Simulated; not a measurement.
# C2H3ClSe: harmonic frequencies at the relaxed geometry, by script

At which frequencies does C2H3ClSe vibrate? Wanted for C2H3ClSe: harmonic frequencies at the relaxed geometry. SMILES: C=C(Cl)[SeH].

Computed with the Python package of the program. Level of theory: B3LYP/def2-SVP.

## Step 1: The system

Bond lengths: C1–C2 1.365 Å, C2–Cl3 1.787 Å, C2–Se4 1.970 Å, C1–H5 1.023 Å, C1–H6 1.123 Å, Se4–H7 1.561 Å. Angles: C1–C2–Cl3 122.9°, C1–C2–Se4 116.5°, Cl3–C2–Se4 120.6°, C2–C1–H5 122.0°, C2–C1–H6 115.1°, H5–C1–H6 122.7°, C2–Se4–H7 88.1°.

The script holds or builds the structure itself.

## Step 2: The script

File freq_c2h3clse.py:

```python
# -*- coding: utf-8 -*-
import itertools

import dft as az
from ase import Atoms
from ase.data import atomic_numbers, covalent_radii
from ase.thermochemistry import IdealGasThermo
import numpy as np

params = {
    "basis": "def2-SVP",
    "xc": "b3lyp",
}

GEOMETRY = """
C     0.16930    0.14120    1.04800
C    -0.25400    0.31720   -0.23780
Cl   -1.88240    0.92770   -0.64890
Se    1.03260   -0.13850   -1.65800
H     1.11020   -0.19600    1.26800
H    -0.55970    0.46570    1.83830
H     0.44530   -1.58530   -1.65520
"""

molecule = az.Crystal.molecule()
for line in GEOMETRY.strip().splitlines():
    symbol, *xyz = line.split()
    molecule = molecule.atom(symbol, [float(v) for v in xyz])

calculation = (
    molecule.calculation()
    .basis(gaussian=params["basis"])
    .functional(params["xc"])
)
symbols = [site.symbol for site in molecule.cartesian_sites]
start = np.array([site.position_ang for site in molecule.cartesian_sites], dtype=float)
data = calculation.relax(force_tolerance=0.003, max_steps=100).run(threads=1, backend="cpu").report
end = np.array(data["positions_ang"])

radius = [covalent_radii[atomic_numbers[s]] for s in symbols]
span = lambda where, i, j: np.linalg.norm(where[i] - where[j])
bonded = [(i, j) for i, j in itertools.combinations(range(len(symbols)), 2) if min(span(start, i, j), span(end, i, j)) < 1.2 * (radius[i] + radius[j])]
print("pair        before    after (A)")
for i, j in bonded:
    print(f"{symbols[i]}{i}-{symbols[j]}{j}".ljust(10), f"{span(start, i, j):8.4f} {span(end, i, j):8.4f}")

minimum = az.Crystal.molecule()
for symbol, place in zip(symbols, end):
    minimum = minimum.atom(symbol, place.tolist())
vibrating = minimum.calculation()
vibrating = vibrating.basis(gaussian=params["basis"])
vibrating = vibrating.functional(params["xc"]).phonons(temperatures=(200, 600, 100))
vib = vibrating.run(threads=1, backend="cpu").report["vibrations"]
sums = vib["harmonic_sums"]
modes = [m["omega_inv_cm"] for m in sums["modes_at_gamma"] if m["rigid_motion"] == "no"]
print("frequencies (1/cm):", " ".join(f"{w:.0f}" for w in modes))
print("imaginary modes:", sum(w < 0 for w in modes), " zero-point energy:", round(sums["zero_point_energy_ev"], 4), "eV")
gas = IdealGasThermo(vib_energies=[w / 8065.544 for w in modes if w > 0], geometry="linear" if len(modes) == 3 * len(symbols) - 5 else "nonlinear",
                     atoms=Atoms(symbols, positions=end), symmetrynumber=1, spin=0.0)
print(f"H(298 K) - E = {gas.get_enthalpy(298.15, verbose=False):.4f} eV")
print(f"S(298 K, 1 bar) = {96485.33 * gas.get_entropy(298.15, 1e5, verbose=False):.1f} J/(mol K) with symmetry number 1")
```

## Step 3: The calls as engine input

The engine receives this input (first run):

```yaml
crystal:
  periodic: [false, false, false]
  atoms:
    - { symbol: C, position_ang: [0.1693, 0.1412, 1.048] }
    - { symbol: C, position_ang: [-0.254, 0.3172, -0.2378] }
    - { symbol: Cl, position_ang: [-1.8824, 0.9277, -0.6489] }
    - { symbol: Se, position_ang: [1.0326, -0.1385, -1.658] }
    - { symbol: H, position_ang: [1.1102, -0.196, 1.268] }
    - { symbol: H, position_ang: [-0.5597, 0.4657, 1.8383] }
    - { symbol: H, position_ang: [0.4453, -1.5853, -1.6552] }
basis:
  gaussian:
    orbitals: def2-SVP
hamiltonian:
  xc: b3lyp
relax:
  f_tol: 0.003
  max_steps: 100
```

## Step 4: The run

Launch:

```
$ python freq_c2h3clse.py
```

Standard output:

```text
pair        before    after (A)
C0-C1        1.3651   1.3366
C0-H4        1.0234   1.0921
C0-H5        1.1231   1.0924
C1-Cl2       1.7870   1.7501
C1-Se3       1.9698   1.9222
Se3-H6       1.5615   1.4765
frequencies (1/cm): 192 231 319 424 516 686 740 837 893 1085 1378 1656 2405 3153 3257
imaginary modes: 0  zero-point energy: 1.1017 eV
H(298 K) - E = 1.2687 eV
S(298 K, 1 bar) = 317.3 J/(mol K) with symmetry number 1
```

It took 3.2 min on 1 thread of Arm Neoverse V1, shared host; peak memory 0.33 GiB.

## Step 5: Inputs of later runs

The engine's inputs for the other runs:

Run 2, against run 1:

```diff
@@ -4,7 +4,7 @@
-    - { symbol: C, position_ang: [0.1693, 0.1412, 1.048] }
-    - { symbol: C, position_ang: [-0.254, 0.3172, -0.2378] }
-    - { symbol: Cl, position_ang: [-1.8824, 0.9277, -0.6489] }
-    - { symbol: Se, position_ang: [1.0326, -0.1385, -1.658] }
-    - { symbol: H, position_ang: [1.1102, -0.196, 1.268] }
-    - { symbol: H, position_ang: [-0.5597, 0.4657, 1.8383] }
-    - { symbol: H, position_ang: [0.4453, -1.5853, -1.6552] }
+    - { symbol: C, position_ang: [0.1515388808201941, 0.26058797765539177, 1.1471124486951945] }
+    - { symbol: C, position_ang: [-0.17049078409876517, 0.13279387803051687, -0.14376389214968885] }
+    - { symbol: Cl, position_ang: [-1.7597469881386019, 0.5736513393879634, -0.7293056137202234] }
+    - { symbol: Se, position_ang: [1.1113304795054928, -0.4193874495576387, -1.4654711905271167] }
+    - { symbol: H, position_ang: [1.1323712279085518, -0.05698399304806736, 1.5073280074404567] }
+    - { symbol: H, position_ang: [-0.5550664482458705, 0.6870438354469571, 1.8628166240817545] }
+    - { symbol: H, position_ang: [0.1513636322489983, -1.2457055879151229, -2.224316383820376] }
@@ -16,3 +16,5 @@
-relax:
-  f_tol: 0.003
-  max_steps: 100
+phonons:
+  temperatures:
+    t_min: 200.0
+    t_max: 600.0
+    t_step: 100.0
```

Lines on the test bed's own set-up are left out of the output.

A comment line of the script is reworded here; the code is as run.

## Step 6: The engine's runs

One row for each of the 2 runs:

```csv
run,kind of run,energy from run 2 (eV),SCF cycles in all,CPU time (s)
1,relaxation,0.0000,130,72
2,phonons,0.0000,268,120
```

## Step 7: How the relaxation of run 1 went

The steps of the relaxation:

| step | E - E(step 1) (eV) | largest force component (eV/Å) |
| --- | --- | --- |
| 1 | 0.0000 | 4.5869 |
| 2 | -0.2061 | 1.6911 |
| 3 | -0.2955 | 0.9868 |
| 4 | -0.3376 | 0.6059 |
| 5 | -0.3612 | 0.3200 |
| 6 | -0.3590 | 0.6664 |
| 7 | -0.3748 | 0.1798 |
| 8 | -0.3843 | 0.0838 |
| 9 | -0.3813 | 0.1301 |
| 10 | -0.3880 | 0.0377 |
| 11 | -0.3886 | 0.0850 |
| 12 | -0.3892 | 0.0445 |
| 13 | -0.3893 | 0.0487 |
| 14 | -0.3894 | 0.0064 |
| 15 | -0.3894 | 0.0047 |
| 16 | -0.3894 | 0.0026 |

Step 1 is the start. Steps 6, 9 were tried and not accepted.

Before: Bond lengths: C1–C2 1.365 Å, C2–Cl3 1.787 Å, C2–Se4 1.970 Å, C1–H5 1.023 Å, C1–H6 1.123 Å, Se4–H7 1.561 Å. Angles: C1–C2–Cl3 122.9°, C1–C2–Se4 116.5°, Cl3–C2–Se4 120.6°, C2–C1–H5 122.0°, C2–C1–H6 115.1°, H5–C1–H6 122.7°, C2–Se4–H7 88.1°.

After: Bond lengths: C1–C2 1.337 Å, C2–Cl3 1.750 Å, C2–Se4 1.922 Å, C1–H5 1.092 Å, C1–H6 1.092 Å, Se4–H7 1.477 Å. Angles: C1–C2–Cl3 121.2°, C1–C2–Se4 122.1°, Cl3–C2–Se4 116.6°, C2–C1–H5 120.5°, C2–C1–H6 120.9°, H5–C1–H6 118.6°, C2–Se4–H7 94.6°.

## Step 8: Harmonic frequencies

Frequencies (cm⁻¹; negative: imaginary): 192, 231, 319, 424, 516, 686, 740, 837, 893, 1085, 1378, 1656, 2405, 3153, 3257.

## Step 9: Summary of results

| quantity | value |
| --- | --- |
| runs compared | 2 |
| moves of the relaxation of run 1 | 13 |
| energy gained in run 1 | 0.389 eV |
| last largest force component of run 1 | 0.0026 eV/Å |
| highest frequency | 3257 cm⁻¹ |
| imaginary modes | 0 |
| zero-point energy | 1.102 eV |

In words: Run 1: The relaxation took 13 moves; the largest shift is 0.725 Å, of atom 7 (H). All frequencies are real, so the geometry is a minimum. The values are harmonic; measured fundamentals also hold anharmonic shifts, mostly downward for stretches. What to keep in mind:
- The frequencies are harmonic and unscaled, in a modest basis. The result belongs to the one conformer reached from this start, and soft torsions count as harmonic oscillators.
- b3lyp holds the VWN-RPA fit, as in Gaussian; the form of ORCA and Turbomole is b3lyp5.
- The entropy takes a symmetry number of 1; a symmetric molecule's is lower by R ln(sigma).
